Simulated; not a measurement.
# CdTe (P6_3mc): convergence test of the k-point mesh in Python

How fine a k-point mesh does CdTe (P6_3mc) need? Aim: a convergence test of the k-point mesh, for CdTe (P6_3mc), run from a script.

All numbers are computed with the Python package of the program. Level of theory: DFT LDA, plane waves, PAW.

### Step 1. Starting point

The structure is hexagonal, space group P6_3mc (No. 186). Conventional cell: a = 4.633 Å, b = 4.633 Å, c = 7.602 Å, α = 90.00°, β = 90.00°, γ = 120.00°. Around Cd (site symmetry 3m) lie 4 Te at 2.84 to 2.85 Å. Te (site symmetry 3m) is surrounded by 4 Cd at 2.84 to 2.85 Å.

Input file cdte.cif:

```cif
data_CdTe
_cell_length_a 4.633267
_cell_length_b 4.633267
_cell_length_c 7.602432
_cell_angle_alpha 90.00000
_cell_angle_beta 90.00000
_cell_angle_gamma 120.00000
_symmetry_space_group_name_H-M 'P 1'
_symmetry_Int_Tables_number 1
loop_
_symmetry_equiv_pos_as_xyz
'x, y, z'
loop_
_atom_site_label
_atom_site_type_symbol
_atom_site_fract_x
_atom_site_fract_y
_atom_site_fract_z
Cd1 Cd    0.333333    0.666667    0.000365
Cd2 Cd    0.666667    0.333333    0.500365
Te3 Te    0.333333    0.666667    0.374635
Te4 Te    0.666667    0.333333    0.874635
```

### Step 2. The script

File cdte_kconv.py:

```python
# -*- coding: utf-8 -*-
'''k-point test for CdTe.'''

import dft as az
from ase.io import read
import matplotlib.pyplot as plt


def main():
    atoms = read('cdte.cif')
    crystal = az.Crystal.from_ase(atoms)

    setup = (
        crystal.calculation()
        .scf(extra_bands=16)
        .accuracy('medium')
        .functional('lda')
        .occupations(az.OccupationsMethod.FIXED)
    )

    rows = []
    for value in [(2, 2, 1), (3, 3, 2), (4, 4, 2), (5, 5, 3), (6, 6, 3), (7, 7, 4)]:
        r = setup.kpoints(mesh=value).run().report
        rows.append((value, r['free_energy_ev'] / len(r['lattice']['sites']), r['n_iterations'], r['n_kpoints']))

    print('        mesh   F/atom (eV)    iterations      k-points')
    for row in rows:
        print(f'{str(row[0]):>12s}  {row[1]:12.5f}  {row[2]:12d}  {row[3]:12d}')

    # differences from the last row
    for row in rows[:-1]:
        shift = 1000 * (row[1] - rows[-1][1])
        print(f'{row[0]}: {shift:+.2f} meV/atom' + ('  (within 2 meV)' if abs(shift) < 2 else ''))
    plt.figure(figsize=(4.5, 3))
    plt.plot([str(row[0]) for row in rows], [1000 * (row[1] - rows[-1][1]) for row in rows], 'o-')
    plt.xlabel('mesh')
    plt.ylabel('F - F(last) (meV/atom)')
    plt.tight_layout()
    plt.savefig('kconv.png', dpi=100)


if __name__ == '__main__':
    main()
```

### Step 3. Running it

Command:

```sh
$ python cdte_kconv.py
```

What it wrote:

```text
DeckWarning: the atoms were moved onto the symmetric positions of the space group found under crystal.symmetry.tolerance 1.0e-5 (fractional; no operation is sought that the atoms, as they stand in a round, miss by more than twice it, and no atom is moved by [...]
DeckWarning: basis.ecutwfc = 420 eV, auto-derived from the records' recommended cutoffs: set by Cd (normal level)
        mesh   F/atom (eV)    iterations      k-points
   (2, 2, 1)   -7472.58182             7             2
   (3, 3, 2)   -7472.81325             6             6
   (4, 4, 2)   -7472.86207             7             8
   (5, 5, 3)   -7472.87367             7            10
   (6, 6, 3)   -7472.87707             7            14
   (7, 7, 4)   -7472.87898             7            24
(2, 2, 1): +297.15 meV/atom
(3, 3, 2): +65.72 meV/atom
(4, 4, 2): +16.91 meV/atom
(5, 5, 3): +5.30 meV/atom
(6, 6, 3): +1.91 meV/atom  (within 2 meV)
```

(Warnings from the package without file and line, shortened.)

Wall time 34 s (1 thread of Arm Neoverse V1, shared host); peak memory 0.55 GiB.

### Step 4. The engine's runs

One row for each of the 6 runs:

| run | k mesh | energy from run 6 (meV/atom) | gap on the mesh (eV) | SCF cycles | CPU time (s) |
| --- | --- | --- | --- | --- | --- |
| 1 | [2, 2, 1] | 297.15 | 0.33 | 7 | 0.77 |
| 2 | [3, 3, 2] | 65.72 | 0.40 | 6 | 2.8 |
| 3 | [4, 4, 2] | 16.91 | 0.42 | 7 | 3.2 |
| 4 | [5, 5, 3] | 5.30 | 0.43 | 7 | 5 |
| 5 | [6, 6, 3] | 1.91 | 0.43 | 7 | 7 |
| 6 | [7, 7, 4] | 0.00 | 0.43 | 7 | 12 |

### Step 5. Results

| quantity | value |
| --- | --- |
| runs compared | 6 |
| last run but one, from the last | +1.91 meV/atom |
| within 5 meV/atom of the last run from | [6, 6, 3] |

What this shows: From 6×6×3 on it stays within 2 meV an atom of the value at 7×7×4; the first row (2×2×1) is off by 297.2 meV and the last but one by 1.91 meV. That rests on few rows after larger swings, so the series isn't shown to be converged. The structure comes from a database of computed cells and needn't be a stable or known phase. Shifts are counted from the finest mesh, which is itself no proven limit.
